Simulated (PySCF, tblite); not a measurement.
# C7H8BBrS: geometry, infrared bands and NMR shifts

Aim: predict the infrared bands and NMR shifts of C7H8BBrS (`C=C(C)B(Br)c1cccs1`).

The runs use tblite 0.8.0 and PySCF 2.14.0, with density-fitted response routines of our own; the level of theory stands in each step. All values are computed, except where a source is named. Atoms are numbered from 0 throughout.

**1. The molecule as given**

18 atoms, charge 0, multiplicity 1; geometry from: force field or distance geometry start.

Bonds of the start (Å): C0–C1 1.33, C1–C2 1.50, C1–B3 1.58, B3–Br4 2.00, B3–C5 1.57, C5–C6 1.35, C6–C7 1.37, C7–C8 1.35, C8–S9 1.89, S9–C5 1.81, C0–H10 1.10, C0–H11 1.10, C2–H12 1.12, C2–H13 1.10, C2–H14 1.12, C6–H15 1.09, C7–H16 1.10, C8–H17 1.10.

**2. Relaxing the molecule with GFN2-xTB**

What the job is given:

```
{"job": {"kind": "relax", "xc": "GFN2-xTB", "basis": "xTB"}, "charge": 0, "multiplicity": 1}
C     -2.614300    -1.113700    -0.423900
C     -1.783500    -0.116100    -0.154100
C     -2.007200     0.720900     1.066900
B     -0.530100     0.188300    -1.072200
Br    -0.914500     1.489400    -2.539900
C      0.878400     0.100900    -0.374700
C      2.016100    -0.294500    -0.988700
C      3.146300    -0.293300    -0.212200
C      2.977500     0.100400     1.065500
S      1.160700     0.541400     1.357400
H     -2.485300    -1.757100    -1.304500
H     -3.457900    -1.248700     0.265800
H     -1.546800     0.274000     1.980300
H     -1.677800     1.760400     0.894000
H     -3.112800     0.708200     1.257400
H      2.035100    -0.606400    -2.034600
H      4.129600    -0.602600    -0.606900
H      3.777600     0.154700     1.813100
```

Command:

```
> OMP_NUM_THREADS=1 python probes_run.py task.json out
```

The driver reads the jobs from task.json and runs them one after another.

Output:

```text
step      E/eV     max force
  0    -750.30761    3.468
  1    -750.68599    2.372
  2    -750.95331    1.097
  3    -751.04227    0.858
  4    -751.13112    0.615
  5    -751.16222    0.605
  6    -751.19176    0.324
  7    -751.20173    0.298
  8    -751.20963    0.245
  9    -751.21714    0.240
 10    -751.22578    0.271
 11    -751.23512    0.219
 12    -751.24276    0.210
 13    -751.24860    0.214
 14    -751.25454    0.224
 15    -751.26264    0.260
 16    -751.27304    0.326
 17    -751.28395    0.280
 18    -751.29411    0.243
 19    -751.30388    0.289
 20    -751.31404    0.261
 21    -751.32691    0.290
 22    -751.34138    0.282
 23    -751.35512    0.304
 24    -751.36669    0.267
 25    -751.37595    0.242
 26    -751.38224    0.185
 27    -751.38633    0.161
 28    -751.38980    0.161
 29    -751.39350    0.177
 30    -751.39667    0.185
 31    -751.40066    0.154
 32    -751.40431    0.129
 33    -751.40683    0.137
 34    -751.40937    0.123
 35    -751.41232    0.145
 36    -751.41570    0.139
 37    -751.41931    0.192
 38    -751.42233    0.170
 39    -751.42452    0.120
 40    -751.42621    0.091
 41    -751.42790    0.143
 42    -751.43001    0.174
 43    -751.43268    0.145
 44    -751.43588    0.164
 45    -751.43946    0.164
 46    -751.44282    0.150
 47    -751.44535    0.134
 48    -751.44719    0.126
 49    -751.44885    0.130
 50    -751.45079    0.129
 51    -751.45309    0.134
 52    -751.45551    0.150
 53    -751.45787    0.140
 54    -751.46040    0.126
 55    -751.46325    0.141
 56    -751.46659    0.132
 57    -751.46951    0.118
 58    -751.47200    0.122
 59    -751.47405    0.123
 60    -751.47641    0.151
 61    -751.47776    0.149
 62    -751.47894    0.119
 63    -751.48037    0.089
 64    -751.48178    0.094
 65    -751.48279    0.080
 66    -751.48343    0.063
 67    -751.48398    0.058
 68    -751.48452    0.060
 69    -751.48506    0.053
 70    -751.48560    0.067
 71    -751.48630    0.067
 72    -751.48714    0.077
 73    -751.48783    0.046
 74    -751.48818    0.032
 75    -751.48837    0.027
 76    -751.48857    0.038
 77    -751.48888    0.042
 78    -751.48924    0.044
 79    -751.48954    0.041
 80    -751.48980    0.042
 81    -751.49006    0.041
 82    -751.49037    0.043
 83    -751.49067    0.038
 84    -751.49092    0.035
 85    -751.49115    0.036
 86    -751.49140    0.037
 87    -751.49171    0.043
 88    -751.49208    0.038
 89    -751.49245    0.044
 90    -751.49275    0.034
 91    -751.49299    0.034
 92    -751.49323    0.043
 93    -751.49350    0.034
 94    -751.49379    0.041
 95    -751.49408    0.042
 96    -751.49439    0.046
 97    -751.49476    0.053
 98    -751.49519    0.058
 99    -751.49568    0.054
100    -751.49614    0.061
101    -751.49657    0.059
102    -751.49697    0.065
103    -751.49747    0.069
104    -751.49804    0.049
105    -751.49842    0.042
106    -751.49885    0.057
107    -751.49944    0.056
108    -751.50030    0.072
109    -751.50132    0.095
110    -751.50183    0.136
111    -751.50302    0.116
112    -751.50425    0.068
113    -751.50529    0.056
114    -751.50692    0.055
115    -751.50735    0.045
116    -751.50763    0.039
117    -751.50782    0.033
118    -751.50801    0.031
119    -751.50824    0.027
120    -751.50838    0.028
121    -751.50849    0.019
122    -751.50859    0.021
123    -751.50871    0.023
124    -751.50884    0.026
125    -751.50894    0.026
126    -751.50900    0.026
127    -751.50906    0.022
128    -751.50912    0.019
129    -751.50920    0.018
130    -751.50927    0.019
131    -751.50932    0.019
132    -751.50938    0.018
133    -751.50947    0.023
134    -751.50963    0.033
135    -751.50988    0.037
136    -751.51017    0.032
137    -751.51043    0.033
138    -751.51065    0.042
139    -751.51091    0.045
140    -751.51126    0.048
141    -751.51171    0.044
142    -751.51212    0.043
143    -751.51243    0.055
144    -751.51272    0.054
145    -751.51316    0.061
146    -751.51399    0.056
147    -751.51456    0.050
148    -751.51514    0.057
149    -751.51579    0.061
150    -751.51664    0.084
151    -751.51757    0.071
152    -751.51781    0.123
153    -751.51866    0.057
154    -751.51897    0.046
155    -751.51926    0.032
156    -751.51942    0.066
157    -751.51959    0.035
158    -751.51968    0.025
159    -751.51980    0.020
160    -751.51989    0.024
161    -751.51999    0.023
162    -751.52008    0.024
163    -751.52017    0.023
164    -751.52027    0.022
165    -751.52038    0.022
166    -751.52044    0.025
167    -751.52044    0.033
168    -751.52051    0.015
169    -751.52052    0.008
```

Hardware: 1 thread of Arm Neoverse N1, shared host.

Relaxation path: (not every step is listed)

| step | energy from step 0 (eV) | largest force (eV/Å) |
| --- | --- | --- |
| 0 | 0.0000 | 3.4685 |
| 1 | -0.3784 | 2.3719 |
| 2 | -0.6457 | 1.0967 |
| 3 | -0.7347 | 0.8576 |
| 4 | -0.8235 | 0.6154 |
| 5 | -0.8546 | 0.6052 |
| 6 | -0.8842 | 0.3242 |
| 7 | -0.8941 | 0.2977 |
| 8 | -0.9020 | 0.2452 |
| 23 | -1.0475 | 0.3043 |
| 38 | -1.1147 | 0.1699 |
| 53 | -1.1503 | 0.1403 |
| 68 | -1.1769 | 0.0602 |
| 83 | -1.1831 | 0.0378 |
| 98 | -1.1876 | 0.0584 |
| 113 | -1.1977 | 0.0560 |
| 128 | -1.2015 | 0.0188 |
| 143 | -1.2048 | 0.0554 |
| 158 | -1.2121 | 0.0248 |
| 164 | -1.2127 | 0.0219 |
| 165 | -1.2128 | 0.0225 |
| 166 | -1.2128 | 0.0247 |
| 167 | -1.2128 | 0.0334 |
| 168 | -1.2129 | 0.0152 |
| 169 | -1.2129 | 0.0079 |

Distances of close pairs at the start and the end, largest changes first:

| bond | before (Å) | after (Å) | change (Å) |
| --- | --- | --- | --- |
| C8–S9 | 1.892 | 1.707 | -0.185 |
| B3–Br4 | 1.999 | 1.901 | -0.098 |
| C5–S9 | 1.809 | 1.752 | -0.058 |
| B3–C5 | 1.574 | 1.532 | -0.042 |
| C2–H14 | 1.122 | 1.088 | -0.034 |
| C5–C6 | 1.352 | 1.382 | +0.030 |
| C6–C7 | 1.371 | 1.401 | +0.030 |
| C7–H16 | 1.104 | 1.075 | -0.029 |

The next job starts from the end point, and lists it.

**3. Infrared spectrum with GFN2-xTB**

What the job is given:

```
{"job": {"kind": "ir", "xc": "GFN2-xTB", "basis": "xTB"}, "charge": 0, "multiplicity": 1}
C     -3.027432    -0.381586    -0.698152
C     -1.851013    -0.114468    -0.118626
C     -1.848933     0.339218     1.316514
B     -0.505669    -0.267375    -0.896105
Br    -0.583062    -0.765531    -2.728683
C      0.901568    -0.053992    -0.329176
C      2.095429    -0.179451    -1.014090
C      3.238749     0.072854    -0.244388
C      2.932549     0.393404     1.044443
S      1.249574     0.391495     1.328650
H     -3.113131    -0.713121    -1.720233
H     -3.960050    -0.279843    -0.164803
H     -1.308467    -0.372641     1.939002
H     -1.354162     1.304604     1.410655
H     -2.863927     0.430205     1.697232
H      2.142818    -0.449030    -2.055065
H      4.242834     0.019085    -0.625091
H      3.603564     0.632489     1.846257
```

Output:

```text
mode    cm-1     km/mol
  1      16.8      0.11
  2      32.4      1.66
  3     119.4      0.50
  4     134.2      0.26
  5     183.0      1.75
  6     222.0      0.79
  7     237.4      1.17
  8     280.2      3.78
  9     300.3      0.52
 10     346.2      0.30
 11     427.8      0.93
 12     509.9      2.02
 13     523.8     15.23
 14     568.5     32.72
 15     615.3      8.79
 16     660.1     14.94
 17     727.2      3.93
 18     751.6     11.95
 19     768.0     64.04
 20     828.3      2.06
 21     862.1      0.48
 22     862.8     10.99
 23     901.6     23.37
 24     926.2     17.53
 25     978.1      7.72
 26    1028.7     22.18
 27    1035.9      0.85
 28    1071.6     23.28
 29    1089.0     44.89
 30    1165.1     51.89
 31    1201.3     50.97
 32    1261.9     59.15
 33    1340.4    107.58
 34    1401.3      4.75
 35    1413.8    129.63
 36    1424.9     16.40
 37    1482.9     11.33
 38    1489.8     14.27
 39    1510.0     40.77
 40    1634.0     38.62
 41    3008.1     22.52
 42    3019.5     32.00
 43    3030.8     20.25
 44    3084.9     33.14
 45    3113.3     39.40
 46    3123.1     14.32
 47    3134.2     19.63
 48    3158.2      8.20
```

The strongest bands and the atoms that carry them (share of the mass-weighted mode):

| cm⁻¹ | km/mol | atoms |
| --- | --- | --- |
| 768 | 64.0 | B3 50 %, C5 13 %, C7 12 % |
| 1089 | 44.9 | H17 30 %, H15 20 %, C6 19 % |
| 1165 | 51.9 | C5 32 %, H15 25 %, B3 18 % |
| 1201 | 51.0 | H15 37 %, H16 21 % |
| 1262 | 59.1 | C1 48 %, B3 14 % |
| 1340 | 107.6 | C5 23 %, C7 21 %, C8 16 %, C6 16 % |
| 1414 | 129.6 | C7 37 %, C6 34 %, C5 14 % |
| 1510 | 40.8 | C7 29 %, C8 23 %, C6 21 %, C5 18 % |

**4. Nuclear shieldings: PBE0/pcSseg-1**

Settings changed since step 3:

```diff
@@ -1,2 +1,2 @@
-{"job": {"kind": "ir", "xc": "GFN2-xTB", "basis": "xTB"}, "charge": 0, "multiplicity": 1}
+{"job": {"kind": "nmr", "xc": "PBE0", "basis": "pcSseg-1"}, "charge": 0, "multiplicity": 1}
 C     -3.027432    -0.381586    -0.698152
```

Method: GIAO PBE0/pcSseg-1 NMR shielding, non-relativistic, gas phase.

Output:

```text
coarse grid: 74864 points
cycle   1  E = -3267.6010891832  dE =  4.022e-01  |g| = 7.862e-01  |ddm| = 4.285e+00
cycle   2  E = -3267.5862849748  dE =  1.480e-02  |g| = 5.820e-01  |ddm| = 8.968e-01
cycle   3  E = -3267.6375837887  dE = -5.130e-02  |g| = 2.440e-01  |ddm| = 7.541e-01
cycle   4  E = -3267.6532689438  dE = -1.569e-02  |g| = 7.078e-02  |ddm| = 3.351e-01
cycle   5  E = -3267.6545183375  dE = -1.249e-03  |g| = 1.589e-02  |ddm| = 8.328e-02
cycle   6  E = -3267.6545795031  dE = -6.117e-05  |g| = 6.466e-03  |ddm| = 2.189e-02
cycle   7  E = -3267.6545902710  dE = -1.077e-05  |g| = 1.934e-03  |ddm| = 8.430e-03
cycle   8  E = -3267.6545912251  dE = -9.540e-07  |g| = 6.106e-04  |ddm| = 2.275e-03
final grid: 157464 points
cycle   9  E = -3267.6546416131  dE =  1.243e-07  |g| = 9.747e-04  |ddm| = 2.250e-03
cycle  10  E = -3267.6546410446  dE =  5.685e-07  |g| = 1.749e-03  |ddm| = 2.385e-03
cycle  11  E = -3267.6546418548  dE = -8.102e-07  |g| = 2.079e-04  |ddm| = 1.623e-03
cycle  12  E = -3267.6546418664  dE = -1.159e-08  |g| = 2.394e-05  |ddm| = 2.206e-04
cycle  13  E = -3267.6546418665  dE = -1.492e-10  |g| = 4.374e-06  |ddm| = 2.603e-05
converged SCF energy = -3267.6546418665

GIAO shielding tensors (ppm)
atom      isotropic    diamagn.    paramagn.     s11        s22        s33       span
  0 C       34.532     250.295    -215.763    -75.289     37.102    141.783    217.072
  1 C       33.084     258.569    -225.485    -82.714      7.639    174.328    257.041
  2 C      158.245     247.389     -89.144    143.053    153.699    177.982     34.929
  3 B       47.516     187.775    -140.259     23.687     26.032     92.829     69.141
  4 Br    2364.867    3126.601    -761.734   1817.517   2506.701   2770.384    952.867
  5 C       34.554     258.723    -224.169    -33.187      2.219    134.630    167.817
  6 C       33.232     250.981    -217.749    -49.819      7.497    142.020    191.838
  7 C       54.066     255.241    -201.175    -28.653     38.195    152.655    181.308
  8 C       37.411     264.346    -226.935    -60.985     32.812    140.404    201.389
  9 S      239.504    1058.171    -818.666    103.754    214.709    400.049    296.295
 10 H       24.569      30.871      -6.302     20.905     22.133     30.668      9.764
 11 H       25.119      29.458      -4.338     22.556     24.235     28.567      6.011
 12 H       28.916      30.249      -1.333     23.999     29.946     32.803      8.804
 13 H       28.988      30.300      -1.312     24.234     30.085     32.644      8.410
 14 H       29.420      29.776      -0.356     24.634     28.753     34.873     10.239
 15 H       22.870      31.876      -9.005     17.340     22.069     29.202     11.862
 16 H       24.217      29.668      -5.451     20.824     25.169     26.658      5.833
 17 H       23.761      30.915      -7.154     20.890     23.381     27.012      6.122
```

Run time: 2 min. Hardware: 1 thread of Arm Neoverse N1, shared host; peak memory 1.1 GiB.

Shifts follow as δ = σ(reference) − σ, with reference shieldings (ppm) from runs at the same level and on the same kind of geometry: 1H TMS 31.72, 13C TMS 186.9, 11B BF3·OEt2 100.1, 33S CS2 504, 79Br HBr 2622. The references are single molecules in the gas phase. Atoms listed in one row are averaged.

| atoms | environment | σ (ppm) | δ (ppm) | δ scaled to CDCl3 |
| --- | --- | --- | --- | --- |
| C1 | fully substituted alkene carbon | 33.1 | 153.8 | 148.2 |
| C6 | aromatic CH | 33.2 | 153.7 | 148.1 |
| C0 | terminal =CH2 carbon | 34.5 | 152.4 | 146.8 |
| C5 | substituted aromatic carbon next to the ring sulfur | 34.6 | 152.4 | 142.4 |
| C8 | aromatic CH next to the ring sulfur | 37.4 | 149.5 | 139.6 |
| C7 | aromatic CH | 54.1 | 132.9 | 127.8 |
| C2 | allylic methyl carbon | 158.2 | 28.7 | 26.1 |
| H15 | hydrogen on an aromatic CH | 22.87 | 8.85 | 8.45 |
| H17 | hydrogen on an aromatic CH next to the ring sulfur | 23.76 | 7.96 | 7.61 |
| H16 | hydrogen on an aromatic CH | 24.22 | 7.50 | 7.18 |
| H10 | hydrogen on a terminal =CH2 carbon | 24.57 | 7.15 | 6.84 |
| H11 | hydrogen on a terminal =CH2 carbon | 25.12 | 6.60 | 6.33 |
| H12, H13, H14 | hydrogen on an allylic methyl carbon | 29.11 | 2.61 | 2.57 |
| B3 | boron bonded to 2 C, Br | 47.5 | 52.6 | – |
| Br4 | bromine bonded to B | 2365 | 257 | – |
| S9 | aromatic ring sulfur | 240 | 264 | – |

The scaled column applies a straight-line fit of computed shieldings to shifts measured in CDCl3, with any fitted terms for Cl, Br or S neighbours (root-mean-square error 0.16 ppm for H, 1.9 ppm for C).

Charges from the same density, by scheme (e):

| atoms | Mulliken | IAO | Hirshfeld | ESP fit |
| --- | --- | --- | --- | --- |
| C0 | -0.06 | -0.25 | -0.08 | -0.54 |
| C1 | -0.58 | -0.11 | -0.07 | 0.39 |
| C2 | -0.20 | -0.42 | -0.13 | -0.46 |
| B3 | 0.81 | 0.09 | 0.12 | -0.12 |
| Br4 | -0.29 | -0.04 | -0.04 | -0.11 |
| C5 | -0.54 | -0.28 | -0.12 | 0.06 |
| C6 | -0.03 | -0.13 | -0.05 | -0.09 |
| C7 | -0.04 | -0.18 | -0.07 | -0.23 |
| C8 | -0.25 | -0.30 | -0.06 | -0.23 |
| S9 | 0.24 | 0.36 | 0.14 | 0.03 |

Mayer bond orders: C0–C1 1.94, C1–C2 1.06, C1–B3 0.92, B3–Br4 1.00, B3–C5 0.94, C5–C6 1.52, C6–C7 1.34, C7–C8 1.51, C8–S9 1.23, S9–C5 1.14.

Ring of atoms C5, C6, C7, C8, S9: NICS(0) -11.2, NICS(1) -11.3, NICS(1)zz -26.7 ppm (means of both faces).

**5. Summary of results**

| quantity | value |
| --- | --- |
| strongest single infrared mode (GFN2-xTB) | 1414 cm⁻¹, 130 km/mol |
| zero-point energy (GFN2-xTB) | 81.5 kcal/mol |
| 13C shifts against TMS (PBE0/pcSseg-1) | 153.8, 153.7, 152.4, 152.4, 149.5, 132.9, 28.7 ppm |
| 1H shifts against TMS (PBE0/pcSseg-1, means over atoms taken as alike) | 8.85, 7.96, 7.50, 7.15, 6.60, 2.61 ppm |
| 11B shifts against BF3·OEt2 (PBE0/pcSseg-1) | 52.6 ppm |
| 79Br shifts against HBr (PBE0/pcSseg-1) | 257 ppm |
| 33S shifts against CS2 (PBE0/pcSseg-1) | 264 ppm |

In words: The optimisation took 169 steps and gained 1.213 eV; among the close pairs (by a distance rule), C8–S9 changed most, from 1.892 to 1.707 Å. No mode is imaginary among the 48: a minimum at this level. The strongest single mode, at 1414 cm⁻¹, moves mainly C7 and C6. GFN2-xTB is a fitted tight-binding method: band positions and strengths are rough. Its intensities can rank the bands wrongly. At PBE0/pcSseg-1: The largest span, 953 ppm, is at Br4, where the paramagnetic term is -762 ppm. NICS(1)zz of -27 ppm above the planar ring from C5 marks a diatropic (aromatic) ring current. Spin-orbit coupling is left out, which matters for shieldings and couplings at and beside the heavy atoms.
